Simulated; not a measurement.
# RbOs2: candidate structures, part 2 of 3

2 trial structures of RbOs2 are relaxed, then compared.

DFT PBE, scalar-relativistic, plane waves, PAW. The steps go on from the part before.

### 4 Full relaxation (candidate A)

The input, input.yaml:

```yaml
crystal:
  lattice:
    - [0.0, 3.9215954059, 3.9215954059]
    - [3.9215954059, 0.0, 3.9215954059]
    - [3.9215954059, 3.9215954059, 0.0]
  atoms:
    - { symbol: Rb, position: [0.5, 0.5, 0.5] }
    - { symbol: Rb, position: [0.75, 0.75, 0.75] }
    - { symbol: Os, position: [0.125, 0.125, 0.125] }
    - { symbol: Os, position: [0.625, 0.125, 0.125] }
    - { symbol: Os, position: [0.125, 0.125, 0.625] }
    - { symbol: Os, position: [0.125, 0.625, 0.125] }
basis:
  ecutwfc: 420
kpoints:
  mp_grid: { grid: [8, 8, 8] }
hamiltonian:
  xc: pbe
scf:
  occupations: { method: gaussian, width: 0.1 }
output:
  forces: true
  stress: true
  eigenvalues: true
relax:
  adjacent_minimum: "off"
  f_tol: 0.01
  max_steps: 80
  cell: { stress_tol: 0.05 }
```

Launch:

```console
$ dft run input.yaml --threads 1 --pin off --max-ram 2560MiB --backend cpu --events-out ev --progress --plain --runs-dir out
```

Standard output:

```text
Warning: RAYON_NUM_THREADS=1 ignored (pool sized by the plan → 1); use --threads N
Engine: dft, aarch64-unknown-linux-gnu
Pseudopotentials: kind: paw
Pseudopotential: Rb, paw, valence charge 9, recommended cutoff 420 eV (normal), Rb.paw
Pseudopotential: Os, paw, valence charge 16, recommended cutoff 420 eV (normal), Os.paw
Functional definition: PBE
  parameter kappa = 0.804
  parameter beta = 0.06672455060314922
  exchange = pbe_x(kappa = kappa, mu = beta*pi^2/3)
  correlation = pbe_c(beta = beta)
Crystal: 6 atoms, lattice volume = 120.620 Å³
Basis set: ecut = 420 eV, 2397 PW (Γ), exchange–correlation on 80×80×80 points (8 copies of the dense FFT grid, shifted against one another)
Bands: 50, of which v1, the nominal top of the filled ones, is band 41 counted from 1 (40 counted from 0)
Symmetry: 48 space group operations
Space group: Fd-3m (ITA 227), of the structure as read, at distance tolerance 4.9e-5 Å
k-points: 29 of 512
Non-local potential: Rb, projectors of the file, l = 0: 3, l = 1: 2, l = 2: 2
Non-local potential: Os, projectors of the file, l = 0: 3, l = 1: 2, l = 2: 2, l = 3: 1
PAW form: soft (Blöchl's): semilocal exchange-correlation on the pseudo side does not see the compensation charge
PAW one-centre angular grid: Rb, 110 points (default); XC on 64 Gauss nodes
PAW one-centre angular grid: Os, 590 points (default); XC on 64 Gauss nodes
Initial density: superposition of atomic densities (neutral atoms: chi_scale 0, normalization atom), corrected by the library's trained network
Initial wavefunctions: pseudopotential atomic-orbital guess
Functional: x = pbe(κ = 0.804, μ = 0.2195149727645171), c = pbe(β = 0.06672455060314922)
SCF iter   1: F=—  HF=-52063.245029 eV  |F-HF|=—  |Δ(HF+E_count)|=         —  Δρ=5.68e-3  dr2=6.39e-2  ethr=1.77e-3  ⟨swp⟩=5.9  Hψ=5308  notcnv=0
preconditioner: auto → Kerker (q_TF=auto, 2.558 Å⁻¹)  [metal: Δε(μ)=0.017 eV  Ē_g=6.447 eV  σ=0.100 eV  W_gap=0.09  n_scr=26 (ndim 8)  ℏωp=22.9 eV  f_vac=0.000  D(μ)=12.88/eV (n_scr^D=168)]
SCF iter   2: F=—  HF=-52063.237632 eV  |F-HF|=—  |Δ(HF+E_count)|=   7.40e-3  Δρ=3.29e-3  dr2=2.99e-2  ethr=7.79e-5  ⟨swp⟩=1.0  Hψ=1682  notcnv=0
SCF iter   3: F=—  HF=-52063.230776 eV  |F-HF|=—  |Δ(HF+E_count)|=   6.86e-3  Δρ=9.03e-4  dr2=1.96e-3  ethr=3.64e-5  ⟨swp⟩=2.0  Hψ=1820  notcnv=0
SCF iter   4: F=—  HF=-52063.230276 eV  |F-HF|=—  |Δ(HF+E_count)|=   5.01e-4  Δρ=3.62e-4  dr2=4.08e-4  ethr=2.38e-6  ⟨swp⟩=2.4  Hψ=2264  notcnv=0
SCF iter   5: F=—  HF=-52063.230187 eV  |F-HF|=—  |Δ(HF+E_count)|=   8.87e-5  Δρ=9.53e-5  dr2=1.24e-5  ethr=4.97e-7  ⟨swp⟩=2.0  Hψ=1833  notcnv=0
SCF iter   6: F=—  HF=-52063.230176 eV  |F-HF|=—  |Δ(HF+E_count)|=   1.04e-5  Δρ=2.71e-5  dr2=8.47e-7  ethr=1.51e-8  ⟨swp⟩=2.0  Hψ=2018  notcnv=0
SCF iter   7: F=-52063.230177 eV  HF=-52063.230177 eV  |F-HF|=2.28e-8  |Δ(HF+E_count)|=   4.41e-8  Δρ=6.29e-6  dr2=6.20e-8  ethr=1.22e-10  ⟨swp⟩=9.1  Hψ=5909  notcnv=0
SCF 1 converged in 7 iterations: F = -52063.230177 eV  dr2 = 6.20e-8
relax step   1: F+E_penalty+E_count = -52063.23017650 eV  Δ(F+E_penalty+E_count) = +0.000e0 eV  max|allowed force component| = 3.662e-18 eV/Å  Δτ_max = 0.0000 Å  P = -0.147 GPa  Ω = 120.620 Å³  (7 SCF iters, dr2 threshold 1.00e-7 eV, accepted)
Crystal: 6 atoms, lattice volume = 120.278 Å³
Initial density: handed on by an earlier stage of this run
Initial wavefunctions: those handed on with the density
iter 1 solved again at ethr=1.14e-8 eV; its pass at ethr=3.10e-3 eV (dr2=9.32e-6 eV) is discarded
SCF iter   1: F=—  HF=-52063.230185 eV  |F-HF|=—  |Δ(HF+E_count)|=         —  Δρ=1.31e-4  dr2=2.26e-5  ethr=1.14e-8  ⟨swp⟩=3.0  Hψ=6319  notcnv=0
eigensolver tolerance schedule calibrated: the retry pair's looser diagonalisation under-reported the residual by θ = 0.59 (0.11/decade); ethr = c·dr2/N_el runs at the constant in force after the calibration composes with the one it found (an armed cap, an earlier calibration), c = 8.6e-2
preconditioner: auto → Kerker (q_TF=auto, 2.560 Å⁻¹)  [metal: Δε(μ)=0.015 eV  Ē_g=6.409 eV  σ=0.100 eV  W_gap=0.08  n_scr=26 (ndim 8)  ℏωp=23.0 eV  f_vac=0.000  D(μ)=13.67/eV (n_scr^D=168)]
SCF iter   2: F=—  HF=-52063.230178 eV  |F-HF|=—  |Δ(HF+E_count)|=   7.05e-6  Δρ=6.93e-5  dr2=6.42e-6  ethr=1.14e-8  ⟨swp⟩=2.0  Hψ=1867  notcnv=0
SCF iter   3: F=—  HF=-52063.230177 eV  |F-HF|=—  |Δ(HF+E_count)|=   1.06e-6  Δρ=9.42e-6  dr2=1.97e-7  ethr=6.71e-9  ⟨swp⟩=2.0  Hψ=1877  notcnv=0
iter 4 did not close the SCF: its close was put off for the readings that it lacked (scf_convergence_deferred on its scf_iter line)
SCF iter   4: F=-52063.230177 eV  HF=-52063.230177 eV  |F-HF|=1.61e-8  |Δ(HF+E_count)|=   4.04e-8  Δρ=3.04e-6  dr2=2.67e-8  ethr=2.06e-10  ⟨swp⟩=2.0  Hψ=1822  notcnv=0
iter 5 did not close the SCF: its close was put off for the readings that it lacked (scf_convergence_deferred on its scf_iter line)
SCF iter   5: F=-52063.230177 eV  HF=-52063.230177 eV  |F-HF|=1.02e-9  |Δ(HF+E_count)|=   5.49e-9  Δρ=1.43e-6  dr2=2.40e-9  ethr=2.79e-11  ⟨swp⟩=2.0  Hψ=1896  notcnv=0
SCF iter   6: F=-52063.230177 eV  HF=-52063.230177 eV  |F-HF|=7.28e-12  |Δ(HF+E_count)|=  3.78e-10  Δρ=4.29e-7  dr2=1.89e-10  ethr=2.51e-12  ⟨swp⟩=2.0  Hψ=3753  notcnv=0
SCF 2 converged in 6 iterations: F = -52063.230177 eV  dr2 = 1.89e-10
relax step   2: F+E_penalty+E_count = -52063.23017699 eV  Δ(F+E_penalty+E_count) = -4.880e-7 eV  max|allowed force component| = 7.710e-18 eV/Å  Δτ_max = 0.0000 Å  P = +0.214 GPa  Ω = 120.278 Å³  energy of the carried Pulay correction = +6.978e-5 eV  (6 SCF iters, dr2 threshold 5.43e-8 eV, rejected (line search))
Crystal: 6 atoms, lattice volume = 120.480 Å³
iter 1 solved again at ethr=3.41e-9 eV; its pass at ethr=3.10e-3 eV (dr2=2.80e-6 eV) is discarded
SCF iter   1: F=—  HF=-52063.230275 eV  |F-HF|=—  |Δ(HF+E_count)|=         —  Δρ=7.53e-5  dr2=7.32e-6  ethr=3.41e-9  ⟨swp⟩=3.0  Hψ=6330  notcnv=0
eigensolver tolerance schedule calibrated: the retry pair's looser diagonalisation under-reported the residual by θ = 0.62 (0.10/decade); ethr = c·dr2/N_el runs at the constant in force after the calibration composes with the one it found (an armed cap, an earlier calibration), c = 9.3e-2
preconditioner: auto → Kerker (q_TF=auto, 2.559 Å⁻¹)  [metal: Δε(μ)=0.015 eV  Ē_g=6.401 eV  σ=0.100 eV  W_gap=0.09  n_scr=26 (ndim 8)  ℏωp=22.9 eV  f_vac=0.000  D(μ)=13.70/eV (n_scr^D=180)]
SCF iter   2: F=—  HF=-52063.230270 eV  |F-HF|=—  |Δ(HF+E_count)|=   4.83e-6  Δρ=4.01e-5  dr2=2.06e-6  ethr=3.41e-9  ⟨swp⟩=2.0  Hψ=1877  notcnv=0
SCF iter   3: F=—  HF=-52063.230270 eV  |F-HF|=—  |Δ(HF+E_count)|=   3.20e-7  Δρ=5.20e-6  dr2=5.27e-8  ethr=2.34e-9  ⟨swp⟩=2.0  Hψ=1877  notcnv=0
SCF iter   4: F=—  HF=-52063.230270 eV  |F-HF|=—  |Δ(HF+E_count)|=   1.01e-8  Δρ=1.52e-6  dr2=6.78e-9  ethr=5.98e-11  ⟨swp⟩=2.0  Hψ=1807  notcnv=0
SCF iter   5: F=—  HF=-52063.230270 eV  |F-HF|=—  |Δ(HF+E_count)|=   1.47e-9  Δρ=7.34e-7  dr2=7.24e-10  ethr=7.69e-12  ⟨swp⟩=2.0  Hψ=1878  notcnv=0
SCF iter   6: F=—  HF=-52063.230270 eV  |F-HF|=—  |Δ(HF+E_count)|=  1.46e-10  Δρ=2.40e-7  dr2=6.47e-11  ethr=1.00e-12  ⟨swp⟩=2.0  Hψ=2104  notcnv=0
SCF iter   7: F=-52063.230270 eV  HF=-52063.230270 eV  |F-HF|=0.00e0  |Δ(HF+E_count)|=  2.91e-11  Δρ=4.31e-8  dr2=1.52e-12  ethr=1.00e-12  ⟨swp⟩=4.0  Hψ=4594  notcnv=0
SCF 3 converged in 7 iterations: F = -52063.230270 eV  dr2 = 1.52e-12
relax step   3: F+E_penalty+E_count = -52063.23026976 eV  Δ(F+E_penalty+E_count) = -9.326e-5 eV  max|allowed force component| = 6.168e-18 eV/Å  Δτ_max = 0.0000 Å  P = -0.001 GPa  Ω = 120.480 Å³  energy of the carried Pulay correction = +2.851e-5 eV  (7 SCF iters, accepted)
Initial wavefunctions: pseudopotential atomic-orbital guess (no wavefunctions were taken with the density)
iter 1 solved again at ethr=1.92e-7 eV; its pass at ethr=3.10e-3 eV (dr2=1.57e-4 eV) is discarded
SCF iter   1: F=—  HF=-52063.230264 eV  |F-HF|=—  |Δ(HF+E_count)|=         —  Δρ=1.48e-6  dr2=1.67e-9  ethr=1.92e-7  ⟨swp⟩=3.8  Hψ=9026  notcnv=0
eigensolver tolerance schedule: the retry pair's looser diagonalisation over-reported the residual by 94191.95 of it (diagonalisation noise at an unbounded share of the residual, at the tolerance the schedule requests for it); recorded, not acted on — ethr = c·dr2/N_el stays at c = 1.0e-1
preconditioner: auto → Kerker (q_TF=auto, 2.559 Å⁻¹)  [metal: Δε(μ)=0.015 eV  Ē_g=6.401 eV  σ=0.100 eV  W_gap=0.09  n_scr=26 (ndim 8)  ℏωp=22.9 eV  f_vac=0.000  D(μ)=13.69/eV (n_scr^D=180)]
SCF iter   2: F=—  HF=-52063.230255 eV  |F-HF|=—  |Δ(HF+E_count)|=   8.33e-6  Δρ=6.76e-7  dr2=2.94e-10  ethr=2.04e-12  ⟨swp⟩=4.0  Hψ=4423  notcnv=0
SCF iter   3: F=—  HF=-52063.230255 eV  |F-HF|=—  |Δ(HF+E_count)|=  4.37e-11  Δρ=4.23e-7  dr2=1.14e-10  ethr=1.00e-12  ⟨swp⟩=1.0  Hψ=1450  notcnv=0
iter 4 did not close the SCF: its close was put off for the readings that it lacked (scf_convergence_deferred on its scf_iter line)
SCF iter   4: F=-52063.230255 eV  HF=-52063.230255 eV  |F-HF|=0.00e0  |Δ(HF+E_count)|=  4.37e-11  Δρ=6.29e-8  dr2=8.78e-12  ethr=1.00e-12  ⟨swp⟩=1.0  Hψ=1450  notcnv=0
iter 5 did not close the SCF: its close was put off for the readings that it lacked (scf_convergence_deferred on its scf_iter line)
SCF iter   5: F=-52063.230255 eV  HF=-52063.230255 eV  |F-HF|=1.46e-11  |Δ(HF+E_count)|=  1.46e-11  Δρ=3.54e-8  dr2=4.21e-12  ethr=1.00e-12  ⟨swp⟩=1.0  Hψ=1450  notcnv=0
iter 6 did not close the SCF: its close was put off for the readings that it lacked (scf_convergence_deferred on its scf_iter line)
SCF iter   6: F=-52063.230255 eV  HF=-52063.230255 eV  |F-HF|=1.46e-11  |Δ(HF+E_count)|=    0.00e0  Δρ=2.12e-8  dr2=1.06e-12  ethr=1.00e-12  ⟨swp⟩=1.0  Hψ=1450  notcnv=0
iter 7 did not close the SCF: its close was put off for the readings that it lacked (scf_convergence_deferred on its scf_iter line)
SCF iter   7: F=-52063.230255 eV  HF=-52063.230255 eV  |F-HF|=7.28e-12  |Δ(HF+E_count)|=  2.18e-11  Δρ=1.12e-8  dr2=2.75e-13  ethr=1.00e-12  ⟨swp⟩=1.0  Hψ=1450  notcnv=0
SCF iter   8: F=-52063.230255 eV  HF=-52063.230255 eV  |F-HF|=7.28e-12  |Δ(HF+E_count)|=  2.91e-11  Δρ=2.46e-9  dr2=1.14e-14  ethr=1.00e-12  ⟨swp⟩=2.0  Hψ=3274  notcnv=0
SCF 4 converged in 8 iterations: F = -52063.230255 eV  dr2 = 1.14e-14
relax step   4: F+E_penalty+E_count = -52063.23025537 eV  Δ(F+E_penalty+E_count) = +1.439e-5 eV  max|allowed force component| = 7.132e-18 eV/Å  Δτ_max = 0.0000 Å  P = -0.001 GPa  Ω = 120.480 Å³  stress off target by 7.25e-4 GPa  SCF on the basis re-selected at this cell (its energy is not comparable with the rows above)  (8 SCF iters)
basis re-selected at this cell: Δ(F+E_penalty+E_count) = +1.439e-5 eV, ΔP = -0.000 GPa vs the last step (what re-selecting the basis moved, of the pressure what is left beyond the Pulay correction that the steps carried, after the strain that the cell walked since its last selection, with what the two solves' SCF thresholds leave and, on support functions, any second-order correction that the steps lacked; it is no measure of the basis error at this ecutwfc). This SCF's stress stands 7.25e-4 GPa from its target on what of the cell is left free (relax.cell.stress_tol is 5.00e-2 GPa) and its largest allowed force component is 7.13e-18 eV/Å (relax.f_tol is 1.00e-2 eV/Å): within both
SCF converged after 8 iterations
Free energy (F): -52063.230255 eV
Harris-Foulkes:  -52063.230255 eV  (|F-HF|=7.28e-12)
Internal energy: -52063.161784 eV  (E = F + TS)
E sigma→0 (E₀):  -52063.196020 eV
Entropy (-TS):   -0.068471 eV (-11.412 meV/atom)
Fermi energy:    15.177673 eV
--- Per-component energies (eV) ---
  E_band       = -830.493716
  E_kinetic    = 2632.354044
  E_local      = -6333.384434  (includes V_loc(G=0)·N_el)
  E_nonlocal   = 342.989257
  E_hartree    = 2420.553551
  E_xc         = -1323.065835
  E_vxc        = -1403.346128  (∫ρ·V_xc dr)
  E_paw        = -41282.097700  (= ΣΔE_a)
  E_vpaw       = -910.213272  (= ΣTr[D̂ρ^β])
  E_aug_tail   = -0.000276  (compensation charges beyond the density's cutoff)
  E_ewald      = -8520.510390
  E_smearing   = -0.068471  (= −TS)
  E_closure    = -0.000000  (closes the sum)
  Σ components = -52063.230255   (vs F -52063.230255, Δ=0.00e0)
--- Forces (eV/Å), atoms counted from 1 ---
  atom   1  Rb    -0.00000000    -0.00000000     0.00000000
  atom   2  Rb     0.00000000     0.00000000     0.00000000
  atom   3  Os     0.00000000    -0.00000000     0.00000000
  atom   4  Os     0.00000000    -0.00000000     0.00000000
  atom   5  Os     0.00000000    -0.00000000     0.00000000
  atom   6  Os     0.00000000    -0.00000000     0.00000000
  max |Σ_I F_I| component: 8.60e-18 eV/Å
--- Stress (GPa, compression-positive) ---
       -0.000725       0.000000       0.000000
        0.000000      -0.000725       0.000000
        0.000000       0.000000      -0.000725
  P = ⅓ Tr σ = -0.0007 GPa (-0.007 kbar)
--- Band table (eV; the first three rows and the last of 29) ---
  k-point 0: bands = ["-70.6072", "-70.5592", "-70.5592", "-70.5592", "-30.6056", "-30.1666", "-30.1666", "-30.1666", "-29.9923", "-29.9923", "-29.7931", "-29.7931", "-29.7931", "-29.7522", "-29.7522", "-29.7522", "-10.7363", "-10.3811", "4.4894", "4.4894", "4.4894", "5.3298", "5.3298", "5.3298", "7.5411", "10.5360", "10.5360", "10.5360", "10.9609", "11.9153", "11.9153", "13.1170", "13.1170", "13.1170", "15.3094", "15.3094", "15.3094", "15.4174", "15.4174", "15.4174", "15.5824", "15.5824", "16.5198", "17.3409", "17.3409", "17.7975", "17.7975", "17.7975", "18.0981", "18.0981"]
  k-point 1: bands = ["-70.6058", "-70.5605", "-70.5592", "-70.5592", "-30.5889", "-30.1656", "-30.1596", "-30.1596", "-29.9885", "-29.9885", "-29.8126", "-29.7969", "-29.7969", "-29.7597", "-29.7597", "-29.7522", "-10.7253", "-10.3916", "4.4862", "4.4862", "4.5006", "5.2516", "5.3395", "5.3395", "7.7339", "10.6073", "10.6347", "10.6347", "11.1381", "11.9740", "11.9740", "13.0103", "13.1067", "13.1067", "15.0247", "15.1871", "15.1871", "15.2886", "15.2886", "15.4023", "15.5396", "15.5396", "16.1195", "16.8648", "16.8648", "17.5899", "17.8026", "17.8026", "18.0980", "18.7849"]
  k-point 2: bands = ["-70.6022", "-70.5642", "-70.5592", "-70.5592", "-30.5454", "-30.1618", "-30.1425", "-30.1425", "-29.9752", "-29.9752", "-29.8642", "-29.8163", "-29.8163", "-29.7720", "-29.7720", "-29.7522", "-10.6957", "-10.4197", "4.4341", "4.4795", "4.4795", "5.2181", "5.3615", "5.3615", "8.2015", "10.7802", "10.8822", "10.8822", "11.6191", "12.1704", "12.1704", "12.7403", "13.1087", "13.1087", "14.2648", "14.7631", "14.7631", "15.0226", "15.0226", "15.0933", "15.3661", "15.4793", "15.4793", "16.0738", "16.0738", "17.5215", "18.0978", "18.3936", "18.3936", "19.4587"]
  k-point 28: bands = ["-70.5832", "-70.5832", "-70.5592", "-70.5592", "-30.3233", "-30.3233", "-30.0564", "-30.0564", "-29.9569", "-29.9569", "-29.9110", "-29.9110", "-29.8234", "-29.8234", "-29.8046", "-29.8046", "-10.5558", "-10.5558", "4.2213", "4.2213", "4.8997", "4.8997", "5.5606", "5.5606", "10.1911", "10.1911", "11.7784", "11.7784", "12.5222", "12.5222", "12.5673", "12.5673", "13.2841", "13.2841", "13.3708", "13.3708", "13.8617", "13.8617", "14.0235", "14.0235", "15.0670", "15.0670", "15.1046", "15.1046", "16.0134", "16.0134", "17.5722", "17.5722", "20.6882", "20.6882"]
--- Relaxed structure (3 steps of the walk, 2 accepted, 1 SCFs on fresh bases) ---
  F+E_penalty+E_count = -52063.23025537 eV   max|allowed force component| = 7.132e-18 eV/Å   (the final SCF, on the basis selected at the relaxed cell)
  cell:  # Å, volume = 120.4801 Å³
    - [2.038148813158236e-34, 3.920081483661028, 3.920081483661028]
    - [3.920081483661028, -5.09537203289559e-35, 3.920081483661028]
    - [3.920081483661028, 3.920081483661028, -5.09537203289559e-35]
  atoms:
    - { symbol: Rb, position: [0.5, 0.5, 0.5] }
    - { symbol: Rb, position: [0.75, 0.75, 0.75] }
    - { symbol: Os, position: [0.125, 0.125, 0.125] }
    - { symbol: Os, position: [0.625, 0.125, 0.125] }
    - { symbol: Os, position: [0.125, 0.125, 0.625] }
    - { symbol: Os, position: [0.125, 0.625, 0.125] }
```

It took 48 s on 1 thread of Arm Neoverse V1, shared host; peak memory 0.45 GiB.

The steps of the relaxation:

```
step  E - E(step 1) (eV/cell)  largest force component (eV/Å)  pressure (GPa)  volume (Å³)
   1                   0.0000                          0.0000           -0.15       120.62
   2                   0.0000                          0.0000            0.21       120.28
   3                  -0.0001                          0.0000            0.00       120.48
   4                  -0.0001                          0.0000            0.00       120.48
```

Step 1 is the start. Step 4 repeats the geometry before it on a plane-wave basis chosen anew for that cell, so its energy need not be comparable with the rows above. Step 2 was tried and not accepted.

Lengths and angles in the start's conventional setting:

|  | before | after | change |
| --- | --- | --- | --- |
| a (Å) | 7.843 | 7.840 | 0.0 % |
| b (Å) | 7.843 | 7.840 | 0.0 % |
| c (Å) | 7.843 | 7.840 | 0.0 % |
| volume (Å³/atom) | 20.10 | 20.08 | -0.1 % |
| shortest distance (Å) | 2.773 | 2.772 | 0.0 % |
| space group (0.01 Å) | Fd-3m | Fd-3m | same |

Forces and stress were held to the start's 48 operations: a distortion of lower symmetry was not tested.

### 5 A further run, with the input changed

The input, input.yaml:

```yaml
crystal:
  lattice:
    - [0.0, 3.9200814837, 3.9200814837]
    - [3.9200814837, 0.0, 3.9200814837]
    - [3.9200814837, 3.9200814837, 0.0]
  atoms:
    - { symbol: Rb, position: [0.5, 0.5, 0.5] }
    - { symbol: Rb, position: [0.75, 0.75, 0.75] }
    - { symbol: Os, position: [0.125, 0.125, 0.125] }
    - { symbol: Os, position: [0.625, 0.125, 0.125] }
    - { symbol: Os, position: [0.125, 0.125, 0.625] }
    - { symbol: Os, position: [0.125, 0.625, 0.125] }
basis:
  ecutwfc: "520 ev"
kpoints:
  mp_grid: { grid: [8, 8, 8] }
hamiltonian:
  xc: pbe
scf:
  occupations: { method: gaussian, width: 0.1 }
  max_iter: 80
output:
  forces: true
  eigenvalues: true
  stress: true
```

Launch:

```console
$ dft run input.yaml --threads 1 --pin off --max-ram 2560MiB --backend cpu --events-out ev --progress --plain --runs-dir out
```

Standard output:

```text
Error: YAML parse error: error: line 14 column 12: unknown unit factor `ev` — a unit is read by its exact case: `eV` is a unit here, `ev` is not
  --> <input>:14:12
   |
12 |     - { symbol: Os, position: [0.125, 0.625, 0.125] }
13 | basis:
14 |   ecutwfc: "520 ev"
   |            ^ unknown unit factor `ev` — a unit is read by its exact case: `eV` is a unit here, `ev` is not
15 | kpoints:
16 |   mp_grid: { grid: [8, 8, 8] }
   |
```

It took 0.02 s on 1 thread of Arm Neoverse V1, shared host; peak memory 0.021 GiB.

### 6 Diagnosis

The program refused the input before any cycle. Its message: «line 14 column 12: unknown unit factor `ev` — a unit is read by its exact case: `eV` is a unit here, `ev` is not»

Look at the input: basis.ecutwfc is 520 ev. The unit is at fault.


### 7 Candidate B: fluorite type (Fm-3m, No. 225)

Symmetry: Fm-3m, No. 225, cubic system. The conventional cell has a = 6.423 Å, b = 6.423 Å, c = 6.423 Å, α = 90.00°, β = 90.00°, γ = 90.00°. Around Rb (site symmetry m-3m) lie 8 Os at 2.78 Å. Around Os (site symmetry -43m) lie 4 Rb at 2.78 Å.

```cif
data_structure
_symmetry_space_group_name_H-M 'Fm-3m'
_symmetry_Int_Tables_number 225
_cell_length_a 6.4228
_cell_length_b 6.4228
_cell_length_c 6.4228
_cell_angle_alpha 90.000
_cell_angle_beta 90.000
_cell_angle_gamma 90.000
_cell_volume 264.96
loop_
_atom_site_label
_atom_site_type_symbol
_atom_site_symmetry_multiplicity
_atom_site_Wyckoff_symbol
_atom_site_fract_x
_atom_site_fract_y
_atom_site_fract_z
_atom_site_occupancy
Rb1 Rb 4 a 0.00000 0.00000 0.00000 1
Os1 Os 8 c 0.25000 0.75000 0.75000 1
```

### 8 Quick check of gap, pressure and forces (candidate B)

The input, input.yaml:

```yaml
crystal:
  lattice:
    - [0.0, 3.2114238022, 3.2114238022]
    - [3.2114238022, 0.0, 3.2114238022]
    - [3.2114238022, 3.2114238022, 0.0]
  atoms:
    - { symbol: Rb, position: [0.0, 0.0, 0.0] }
    - { symbol: Os, position: [0.25, 0.25, 0.25] }
    - { symbol: Os, position: [0.75, 0.75, 0.75] }
basis:
  ecutwfc: 420
kpoints:
  mp_grid: { grid: [6, 6, 6] }
hamiltonian:
  xc: pbe
scf:
  occupations: { method: gaussian, width: 0.1 }
  lower_state_search: "off"
output:
  forces: true
  stress: true
  eigenvalues: true
```

Launch:

```console
$ dft run input.yaml --threads 1 --pin off --max-ram 2560MiB --backend cpu --events-out ev --progress --plain --runs-dir out
```

Standard output, cut to the lines that bear on the results:

```text
Warning: RAYON_NUM_THREADS=1 ignored (pool sized by the plan → 1); use --threads N
[...]
[... 4 set-up lines as earlier in the session ...]
[...]
Crystal: 3 atoms, lattice volume = 66.240 Å³
[...]
Fermi energy:    13.187464 eV
[...]
--- Forces (eV/Å), atoms counted from 1 ---
  atom   1  Rb    -0.00000000     0.00000000     0.00000000
  atom   2  Os    -0.00000000    -0.00000000     0.00000000
  atom   3  Os    -0.00000000     0.00000000     0.00000000
[...]
--- Stress (GPa, compression-positive) ---
       -3.525645       0.000000      -0.000000
       -0.000000      -3.525645      -0.000000
       -0.000000       0.000000      -3.525645
  P = ⅓ Tr σ = -3.5256 GPa (-35.256 kbar)
--- Band table (eV; the first three rows and the last of 16) ---
[... band rows left out ...]
[...]
```

Run time: 1.9 s. Hardware: 1 thread of Arm Neoverse V1, shared host; peak memory 0.31 GiB.

Read-out: pressure -3.5 GPa, largest force 0.00 eV/Å, gap on this mesh none (metal). By this gap the next run takes a mesh of 12×12×12.

(Part 2 of 3 ends here.)
